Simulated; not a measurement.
# Tc on several prototypes: ranking of structure types by relaxed energy, by script

Wanted for Tc on several prototypes: a ranking of structure types by relaxed energy.

Program: an electronic-structure code through its Python package. Level of theory: DFT PBEsol, plane waves, PAW. These are calculated values, not measurements.

## (1) The system

Tc Im-3m: Symmetry: Im-3m, No. 229, cubic system. Conventional cell: a = 3.060 Å, b = 3.060 Å, c = 3.060 Å, α = 90.00°, β = 90.00°, γ = 90.00°. Around Tc (site symmetry m-3m) lie 8 Tc at 2.65 Å.

Tc Pm-3m: The structure is cubic, space group Pm-3m (No. 221). The conventional cell has a = 2.510 Å, b = 2.510 Å, c = 2.510 Å, α = 90.00°, β = 90.00°, γ = 90.00°. Around Tc (site symmetry m-3m) lie 6 Tc at 2.51 Å.

Tc Fm-3m: It takes space group Fm-3m (No. 225, cubic). The conventional cell has a = 3.850 Å, b = 3.850 Å, c = 3.850 Å, α = 90.00°, β = 90.00°, γ = 90.00°. Tc (site symmetry m-3m) is surrounded by 12 Tc at 2.72 Å.

The script holds or builds the structure itself.

## (2) The script

File tc.py:

```python
'''Structural preference of Tc among simple prototypes.'''

import warnings

import dft as az
import numpy as np

XC = 'pbesol'
K_SPACING = 0.3
SMEARING = 'fermi_dirac'
SMEARING_WIDTH = 0.05


def bcc(A, a):
    return az.Crystal.bcc(A, a=a)


def sc(A, a):
    return (
        az.Lattice.cubic(a)
        .space_group(221)
        .atom(A, (0, 0, 0))
    )


def fcc(a_site, a):
    return (
        az.Lattice.fcc(a)
        .space_group(225)
        .atom(a_site, (0, 0, 0))
        .primitive()
    )


def compute(name, crystal):
    calc = (
        crystal.calculation()
        .functional(XC)
        .basis(19 * az.Ha)
        .kpoints(spacing=K_SPACING)  # the mesh must be finer for metals
        .occupations(SMEARING, width=SMEARING_WIDTH)  # fractional filling near the Fermi level
        .stress()  # positive in compression
        .band_table()  # levels at the mesh points
    )
    calc = calc.relax(force_tolerance=0.03, max_steps=60, cell=True)
    return calc.run(threads=1)


def volume_per_atom(outcome):
    return abs(np.linalg.det(outcome.lattice.cell_ang)) / len(outcome.lattice.sites)


def pressure_gpa(outcome):
    return float(np.trace(outcome.report['stress_gpa']) / 3)

# starting lattice constants are rough guesses; the relaxation finds the rest
warnings.simplefilter('ignore', az.DeckWarning)

phases = {}
phases['bcc'] = bcc('Tc', 3.06)
phases['sc'] = sc('Tc', 2.51)
phases['fcc'] = fcc('Tc', 3.85)

done = {name: compute(name, crystal) for name, crystal in phases.items()}

energy = {name: o.report['energy_sigma0_ev'] / len(o.lattice.sites) for name, o in done.items()}
lowest = min(energy.values())
rows = [(name, len(o.lattice.sites), 1000 * (energy[name] - lowest), volume_per_atom(o), pressure_gpa(o)) for name, o in done.items()]
rows.sort(key=lambda row: row[2])
print('     phase       atoms  dE (meV/atom)  V (A^3/atom)     P (GPa)')
for row in rows:
    print(f'{str(row[0]):>10}  {row[1]:10d}  {row[2]:13.1f}  {row[3]:12.3f}  {row[4]:10.2f}')
print('order:', ' < '.join(row[0] for row in rows))
```

## (3) Running it

The run is started by

```
$ python tc.py
```

The log of the run:

```text
     phase       atoms  dE (meV/atom)  V (A^3/atom)     P (GPa)
       fcc           1            0.0        14.103        0.00
       bcc           1          179.2        14.176       -0.00
        sc           1          977.8        15.664       -0.03
order: fcc < bcc < sc
```

It took 11 s on 1 thread of Arm Neoverse V1, shared host; peak memory 0.35 GiB.

Lines on the test bed's own set-up are left out of the output.

## (4) The engine's runs

The 3 runs, in the order started:

```tsv
run	space group at the end	energy from run 3 (meV/atom)	final volume (Å³/atom)	pressure (GPa)	SCF cycles in all	CPU time (s)
1	Im-3m	179.21	14.18	0.00	22	3.9
2	Pm-3m	977.76	15.66	-0.03	18	2.6
3	Fm-3m	0.00	14.10	0.00	21	4.1
```

Energies are extrapolated to zero smearing width, as in the script. 

## (5) The relaxation of run 2, step by step

Relaxation path:

| step | E - E(step 1) (eV/cell) | largest force component (eV/Å) | pressure (GPa) | volume (Å³) |
| --- | --- | --- | --- | --- |
| 1 | 0.0000 | 0.0000 | -2.35 | 15.81 |
| 2 | -0.0005 | 0.0000 | 1.80 | 15.55 |
| 3 | -0.0011 | 0.0000 | -0.03 | 15.66 |
| 4 | -0.0011 | 0.0000 | -0.03 | 15.66 |

Step 1 is the start. Step 4 repeats the geometry before it on a plane-wave basis chosen anew for that cell, so its energy need not be comparable with the rows above.

|  | before | after | change |
| --- | --- | --- | --- |
| a (Å) | 2.510 | 2.502 | -0.3 % |
| b (Å) | 2.510 | 2.502 | -0.3 % |
| c (Å) | 2.510 | 2.502 | -0.3 % |
| volume (Å³/atom) | 15.81 | 15.66 | -0.9 % |
| shortest distance (Å) | 2.510 | 2.502 | -0.3 % |
| space group (0.01 Å) | Pm-3m | Pm-3m | same |

Forces and stress were held to the start's 48 operations: a distortion of lower symmetry was not tested.

## (6) How the relaxation of run 3 went

The steps of the relaxation:

```
step  E - E(step 1) (eV/cell)  largest force component (eV/Å)  pressure (GPa)  volume (Å³)
   1                   0.0000                          0.0000           -3.63        14.27
   2                   0.0020                          0.0000            5.51        13.87
   3                  -0.0019                          0.0000           -0.10        14.11
   4                  -0.0019                          0.0000            0.00        14.10
   5                  -0.0019                          0.0000            0.00        14.10
```

Step 1 is the start. Step 5 repeats the geometry before it on a plane-wave basis chosen anew for that cell, so its energy need not be comparable with the rows above. Step 2 was tried and not accepted.

Lengths and angles in the start's conventional setting:

|  | before | after | change |
| --- | --- | --- | --- |
| a (Å) | 3.850 | 3.835 | -0.4 % |
| b (Å) | 3.850 | 3.835 | -0.4 % |
| c (Å) | 3.850 | 3.835 | -0.4 % |
| volume (Å³/atom) | 14.27 | 14.10 | -1.1 % |
| shortest distance (Å) | 2.722 | 2.712 | -0.4 % |
| space group (0.01 Å) | Fm-3m | Fm-3m | same |

Forces and stress were held to the start's 48 operations: a distortion of lower symmetry was not tested.

## (7) Results

| quantity | value |
| --- | --- |
| runs compared | 3 |
| lowest | run 3 (Fm-3m) |
| next above it by | 179.2 meV/atom |

In words: By space group at the end of each run: Fm-3m (+0 meV an atom, 14.1 Å³), Im-3m (+179 meV an atom, 14.2 Å³) and Pm-3m (+978 meV an atom, 15.7 Å³). In run 2, over 2 moves the cell shrank by 0.9 % in volume, and the space group stayed Pm-3m. In run 3, over 2 moves the cell shrank by 1.1 % in volume, and the space group stayed Fm-3m. Reading the output:
- For the metals among these cells the mesh is coarse, so their volumes and pressures are rough.
- Pressure is positive in compression.
- The cells are built on prototypes, so they need not be phases found in nature. Rows bear the name of their start, and a relaxation keeps or raises the symmetry. Differences under about 40 meV an atom lie within the error of mesh and functional.
